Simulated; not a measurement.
# SiO: a trial structure relaxed

The task: take a trial cell of SiO to zero force and stress.

Method: DFT PBE, scalar-relativistic, plane waves, PAW.

**1. The structure to begin with**

It takes space group F-43m (No. 216, cubic). The conventional cell has a = 4.649 Å, b = 4.649 Å, c = 4.649 Å, α = 90.00°, β = 90.00°, γ = 90.00°. Si (site symmetry -43m) is surrounded by 4 O at 2.01 Å. Around O (site symmetry -43m) lie 4 Si at 2.01 Å.

As a file:

```cif
data_structure
_symmetry_space_group_name_H-M 'F-43m'
_symmetry_Int_Tables_number 216
_cell_length_a 4.6486
_cell_length_b 4.6486
_cell_length_c 4.6486
_cell_angle_alpha 90.000
_cell_angle_beta 90.000
_cell_angle_gamma 90.000
_cell_volume 100.45
loop_
_atom_site_label
_atom_site_type_symbol
_atom_site_symmetry_multiplicity
_atom_site_Wyckoff_symbol
_atom_site_fract_x
_atom_site_fract_y
_atom_site_fract_z
_atom_site_occupancy
Si1 Si 4 a 0.00000 0.00000 0.00000 1
O1 O 4 c 0.25000 0.25000 0.25000 1
```

Recipe of the guess: species swapped into a database cell of CdS (F-43m, No. 216), with Si on the Cd sites and O on the S sites. The dimensions are guesses.

**2. A first look at the guess**

input.yaml

```yaml
crystal:
  lattice:
    - [0.0, 2.32430546, 2.32430546]
    - [2.32430546, 0.0, 2.32430546]
    - [2.32430546, 2.32430546, 0.0]
  atoms:
    - { symbol: Si, position: [0.0, 0.0, 0.0] }
    - { symbol: O, position: [0.75, 0.75, 0.75] }
basis:
  ecutwfc: 420
kpoints:
  mp_grid: { grid: [6, 6, 6] }
hamiltonian:
  xc: pbe
scf:
  occupations: { method: gaussian, width: 0.1 }
  lower_state_search: "off"
output:
  forces: true
  stress: true
  eigenvalues: true
```

Run with:

```sh
$ dft run input.yaml --threads 1 --pin off --max-ram 2048MiB --backend cpu --events-out ev --progress --plain --runs-dir out
```

The log of the run, shortened:

```text
Warning: RAYON_NUM_THREADS=1 ignored (pool sized by the plan → 1); use --threads N
[...]
Pseudopotentials: kind: paw
Pseudopotential: Si, paw, valence charge 4, recommended cutoff 420 eV (normal), Si.paw
Pseudopotential: O, paw, valence charge 6, recommended cutoff 420 eV (normal), O.paw
Functional definition: PBE
[...]
Crystal: 2 atoms, lattice volume = 25.114 Å³
Basis set: ecut = 420 eV, 531 PW (Γ), exchange–correlation on 48×48×48 points (8 copies of the dense FFT grid, shifted against one another)
Bands: 9, of which v1, the nominal top of the filled ones, is band 5 counted from 1 (4 counted from 0)
Symmetry: 24 space group operations
Space group: F-43m (ITA 216), of the structure as read, at distance tolerance 2.9e-5 Å
[...]
SCF converged after 6 iterations
Free energy (F): -1201.246901 eV
[...]
E sigma→0 (E₀):  -1201.245343 eV
Entropy (-TS):   -0.003116 eV (-1.558 meV/atom)
Fermi energy:    9.522526 eV
[...]
--- Forces (eV/Å), atoms counted from 1 ---
  atom   1  Si     0.00000000     0.00000000     0.00000000
  atom   2  O     -0.00000000     0.00000000    -0.00000000
[...]
--- Stress (GPa, compression-positive) ---
       10.486665       0.000000      -0.000000
        0.000000      10.486665       0.000000
       -0.000000       0.000000      10.486665
  P = ⅓ Tr σ = 10.4867 GPa (104.867 kbar)
--- Band table (eV; the first three rows and the last of 16) ---
  k-point 0: bands = ["-13.0736", "2.9392", "2.9392", "2.9392", "3.2771", "13.2728", "13.2728", "13.2728", "20.8728"]
[...]
```

Run time: 1.1 s. Hardware: 1 thread of Intel Xeon Platinum 8259CL at 2.50GHz (Skylake/Cascade Lake), shared host; peak memory 0.32 GiB.

From the probe: pressure 10.5 GPa, largest force 0.00 eV/Å, gap on this mesh none (metal). A guess like this is first relaxed loosely on the coarse mesh.

**3. Spin check on a coarse mesh**

Edit input.yaml of step 2 so:

```diff
@@ -7,3 +7,3 @@
     - { symbol: Si, position: [0.0, 0.0, 0.0] }
-    - { symbol: O, position: [0.75, 0.75, 0.75] }
+    - { symbol: O, position: [0.75, 0.75, 0.75], spin: 1.0 }
 basis:
@@ -21 +21,4 @@
   eigenvalues: true
+  populations: true
+magnetization:
+  spin_polarized: true
```

Run with:

```sh
$ dft run input.yaml --threads 1 --pin off --max-ram 2048MiB --backend cpu --events-out ev --progress --plain --runs-dir out
```

The log of the run, shortened:

```text
[...]
SCF converged after 15 iterations
Magnetization: 0.0000 μB (5.0000 up, 5.0000 down)
Absolute magnetization: 0.0000 μB (∫|ρ↑−ρ↓|, with the PAW one-centre terms)
Spin contamination: 0.0000 ħ² per cell (⟨S²⟩ above its minimum at these occupations)
Per-site moments (μB) at R_I (Å): [(7.060436819446235e-7, 0.830324374487386), (2.987158574321593e-8, 0.830324374487386)]
Free energy (F): -1201.246901 eV
[...]
        0.000000      10.486667       0.000000
       -0.000000       0.000000      10.486667
  P = ⅓ Tr σ = 10.4867 GPa (104.867 kbar)
--- Band table (eV; the first three rows and the last of 32) ---
  k-point 0 ↑: bands = ["-13.0736", "2.9392", "2.9392", "2.9392", "3.2770", "13.2728", "13.2728", "13.2728", "20.8728", "20.9880"]
[...]
--- Löwdin populations: 2 sites ---
  site symbol       q [e]    m [muB]
     0     Si      3.2586     0.0000
     1      O      6.6162     0.0000
  spilling = 0.012520 (of n_electrons = 10.000000)
```

It took 2.6 s on 1 thread of Intel Xeon Platinum 8259CL at 2.50GHz (Skylake/Cascade Lake), shared host; peak memory 0.32 GiB.

Per atom:

| atom | Löwdin electrons |
| --- | --- |
| Si1 | 3.26 |
| O2 | 6.62 |

The same cell is solved with trial moments on O. The largest site moment that stays is 0.00 μB and the cell's total 0.00 μB. The workflow keeps spin only above 0.25 μB on a site, so the next run goes without spin.

[end of part 1 of 3]
